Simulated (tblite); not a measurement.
# C2H4S2 (SMILES C=C(S)S): GFN1-xTB

Aim: the electronic atomisation energy of C2H4S2 at GFN1-xTB, from 4 runs. 

Program for the calculation: tblite 0.8.0.

17 further runs of the same task are left out: 17 set aside as unsound or not needed.

## Step 1: The molecule

C2H4S2 has 8 atoms, charge 0, and is taken as a singlet. SMILES: `C=C(S)S`. The shape is that of a GFN2-xTB optimisation. This is one conformer, not always the lowest.

Bond lengths: C1–C2 1.326 Å, C2–S3 1.771 Å, C2–S4 1.770 Å, C1–H5 1.076 Å, C1–H6 1.075 Å, S3–H7 1.331 Å, S4–H8 1.332 Å. Angles: C1–C2–S3 124.5°, C1–C2–S4 121.8°, S3–C2–S4 113.7°, C2–C1–H5 122.1°, C2–C1–H6 120.5°, C2–S3–H7 96.3°, C2–S4–H8 96.0°, H5–C1–H6 117.4°.

## Step 2: Energy and gradient at GFN1-xTB

Input file run.py:

```python
import json
import numpy as np
from ase import Atoms
from tblite.ase import TBLite
from ase.units import kJ, mol as mol_
from ase.units import Debye

atoms = Atoms(
    symbols=["C", "C", "S", "S", "H", "H", "H", "H"],
    positions=[
        [-0.253820, 1.000470, -0.628700],
        [-0.158340, -0.117310, 0.078630],
        [1.369530, -0.890560, 0.529190],
        [-1.591270, -0.976570, 0.663710],
        [0.613390, 1.526930, -0.986310],
        [-1.216650, 1.415410, -0.865860],
        [2.163540, 0.000720, -0.059040],
        [-0.926380, -1.959100, 1.268380],
    ],
)
start = atoms.get_positions()

atoms.calc = TBLite(method="GFN1-xTB", accuracy=0.1, spin_polarization=1.0, verbosity=0)
print(f"E: {atoms.get_potential_energy() / (kJ / mol_):.6f} kJ/mol")
print(f"Dipole: {np.linalg.norm(atoms.get_dipole_moment()) / Debye:.4f} D")
for a, q in zip(atoms, atoms.get_charges()):
    print(f"{a.symbol}{a.index + 1} {q:+.4f}")
print("Forces (eV/angstrom):")
for a, F in zip(atoms, atoms.get_forces()):
    print(f"{a.symbol:<2} {F[0]:11.6f} {F[1]:11.6f} {F[2]:11.6f}")
json.dump(dict(energy=atoms.get_potential_energy(), forces=atoms.get_forces().tolist(), dipole=atoms.get_dipole_moment().tolist(), charges=atoms.get_charges().tolist(),
               symbols=atoms.get_chemical_symbols(), start=start.tolist(), final=atoms.positions.tolist()), open("results.json", "w"))
```

Launch:

```sh
python run.py
```

The log of the run:

```text
E: -36090.709164 kJ/mol
Dipole: 1.1998 D
C1 -0.1671
C2 +0.1352
S3 -0.1686
S4 -0.1552
H5 +0.0331
H6 +0.0442
H7 +0.1382
H8 +0.1401
Forces (eV/angstrom):
C    -0.079226   -0.048046    0.033304
C     0.164557   -0.569594    0.360076
S    -0.479257    0.239764   -0.140773
S     0.503337    0.115587   -0.088076
H     0.112392    0.097296   -0.065153
H    -0.159706    0.142172   -0.086929
H     0.021871   -0.053596    0.033533
H    -0.083968    0.076418   -0.045982
```

It took 0.33 s on 1 thread of Intel Xeon at 2.70GHz, shared host.

## Step 3: The C atom: a single-point energy at GFN1-xTB

Input file geom.xyz:

```xyz
1

C      0.000000     0.000000     0.000000
```

Input file calc.py:

```python
import json
import numpy as np
from tblite.interface import Calculator
from tblite.interface import symbols_to_numbers

symbols = list(map(str, np.loadtxt("geom.xyz", skiprows=2, usecols=0, dtype=str, ndmin=1)))
numbers = np.array(symbols_to_numbers(symbols))
positions = np.loadtxt("geom.xyz", skiprows=2, usecols=(1, 2, 3), ndmin=2) / 0.529177210903

calculator = Calculator("GFN1-xTB", numbers, positions, charge=0, uhf=2)
calculator.set("accuracy", 0.1)
calculator.add("spin-polarization", 1.0)
wfn = calculator.singlepoint()

print(f"total energy: {wfn.get('energy') * 2625.4996:.8f} kJ/mol")
eps = np.atleast_2d(wfn.get("orbital-energies")) * 27.211386
occ = np.atleast_2d(wfn.get("orbital-occupations"))
filled = occ.sum(axis=0) if eps.shape[0] == 1 else occ[0]
homo = np.nonzero(filled > 0.5)[0].max()
print("  MO   occupation   energy/eV")
for i in range(max(0, homo - 4), min(eps.shape[1], homo + 5)):
    print(f"{i + 1:4d} {filled[i]:10.4f} {eps[0, i]:12.4f}")
mu = wfn.get("dipole") * 2.541746
print(f"Dipole moment: {np.linalg.norm(mu):.4f} D, components " + " ".join(f"{c:.4f}" for c in mu))
q = wfn.get("charges")
print("Charges:", " ".join(f"{s}{i + 1}={c:+.4f}" for i, (s, c) in enumerate(zip(symbols, q))))
out = {k: np.asarray(wfn.get(k)).tolist() for k in ("energy", "gradient", "charges", "dipole", "orbital-energies", "orbital-occupations")}
out.update(symbols=symbols, positions=(positions * 0.529177210903).tolist())
json.dump(out, open("results.json", "w"))
```

Run the same way, it converges to -1.78467 Eh (log not shown).

## Step 4: The H atom: the energy at GFN1-xTB

Input file calc.py:

```python
import json
import numpy as np
from tblite.interface import Calculator

symbols = ["H"]
numbers = np.array([1])
positions = np.array([  # bohr
    [0.000000, 0.000000, 0.000000],
])

xtb = Calculator("GFN1-xTB", numbers, positions, charge=0, uhf=1)
xtb.set("accuracy", 0.1)
xtb.add("spin-polarization", 1.0)
wfn = xtb.singlepoint()

print(f"total energy: {wfn.get('energy') * 2625.4996:.8f} kJ/mol")
eps = np.atleast_2d(wfn.get("orbital-energies")) * 27.211386
occ = np.atleast_2d(wfn.get("orbital-occupations"))
filled = occ.sum(axis=0) if eps.shape[0] == 1 else occ[0]
homo = np.nonzero(filled > 0.5)[0].max()
print("  MO   occupation   energy/eV")
for i in range(max(0, homo - 4), min(eps.shape[1], homo + 5)):
    print(f"{i + 1:4d} {filled[i]:10.4f} {eps[0, i]:12.4f}")
mu = wfn.get("dipole") * 2.541746
print(f"|mu|: {np.linalg.norm(mu):.4f} D, components " + " ".join(f"{c:.4f}" for c in mu))
q = wfn.get("charges")
print("Charges:", " ".join(f"{s}{i + 1}={c:+.4f}" for i, (s, c) in enumerate(zip(symbols, q))))
out = {k: np.asarray(wfn.get(k)).tolist() for k in ("energy", "gradient", "charges", "dipole", "orbital-energies", "orbital-occupations")}
out.update(symbols=symbols, positions=(positions * 0.529177210903).tolist())
json.dump(out, open("results.json", "w"))
```

Run the same way, it converges to -0.43724 Eh (log not shown).

## Step 5: The S atom: the energy at GFN1-xTB

Input file molecule.xyz:

```xyz
1

S      0.000000     0.000000     0.000000
```

Input file run.py:

```python
# GFN1-xTB single point with ASE
import json
import numpy as np
from ase.io import read
from tblite.ase import TBLite
from ase.units import kcal, mol as mol_
from ase.units import Debye

mol = read("molecule.xyz")
start = mol.get_positions()

mol.calc = TBLite(
    method="GFN1-xTB",
    charge=0,
    multiplicity=3,
    accuracy=0.1,
    spin_polarization=1.0,
)
print(f"Energy: {mol.get_potential_energy() / (kcal / mol_):.6f} kcal/mol")
print(f"Dipole: {np.linalg.norm(mol.get_dipole_moment()) / Debye:.4f} D")
print("Charges:", np.round(mol.get_charges(), 4))
json.dump(dict(energy=mol.get_potential_energy(), forces=mol.get_forces().tolist(), dipole=mol.get_dipole_moment().tolist(), charges=mol.get_charges().tolist(),
               symbols=mol.get_chemical_symbols(), start=start.tolist(), final=mol.positions.tolist()), open("results.json", "w"))
```

Launch:

```sh
python run.py
```

The log of the run:

```text
------------------------------------------------------------
  cycle        total energy    energy error   density error
------------------------------------------------------------
      1     -3.565106599028  -3.5651066E+00   8.1649658E-01
      2     -3.565106599028   0.0000000E+00   4.8989795E-01
      3     -3.565106599028   0.0000000E+00   2.9390938E-05
      4     -3.565106599028   0.0000000E+00   9.1374525E-14
------------------------------------------------------------

 total:                                   0.001 sec
Energy: -2237.138166 kcal/mol
Dipole: 0.0000 D
Charges: [0.]
```

Run time: 0.92 s. Hardware: 1 thread of Intel Xeon at 2.70GHz, shared host; peak memory 0.091 GiB.

## Step 6: Outcome

Level: GFN1-xTB.

```
                                     quantity         value
                       molecule: total energy  -13.74623 Eh
                      molecule: dipole moment        1.20 D
           molecule: largest force on an atom    0.694 eV/Å
                         C atom: total energy   -1.78467 Eh
                        C atom: dipole moment        0.00 D
C atom: HOMO energy (as the program lists it)     -11.29 eV
             C atom: largest force on an atom    0.000 eV/Å
                         H atom: total energy   -0.43724 Eh
                        H atom: dipole moment        0.00 D
H atom: HOMO energy (as the program lists it)     -12.87 eV
             H atom: largest force on an atom    0.000 eV/Å
                         S atom: total energy   -3.56511 Eh
                        S atom: dipole moment        0.00 D
             S atom: largest force on an atom    0.000 eV/Å
                electronic atomisation energy     35.312 eV
```

Taking the molecule apart into free atoms costs 35.31 eV (3407 kJ/mol), before zero-point energy and without spin-orbit coupling. The largest force (molecule) is 0.69 eV/Å: the shape isn't a stationary point for this species at this level. Tight-binding and semi-empirical models aren't fitted to free atoms, so this value can be far from the true one.
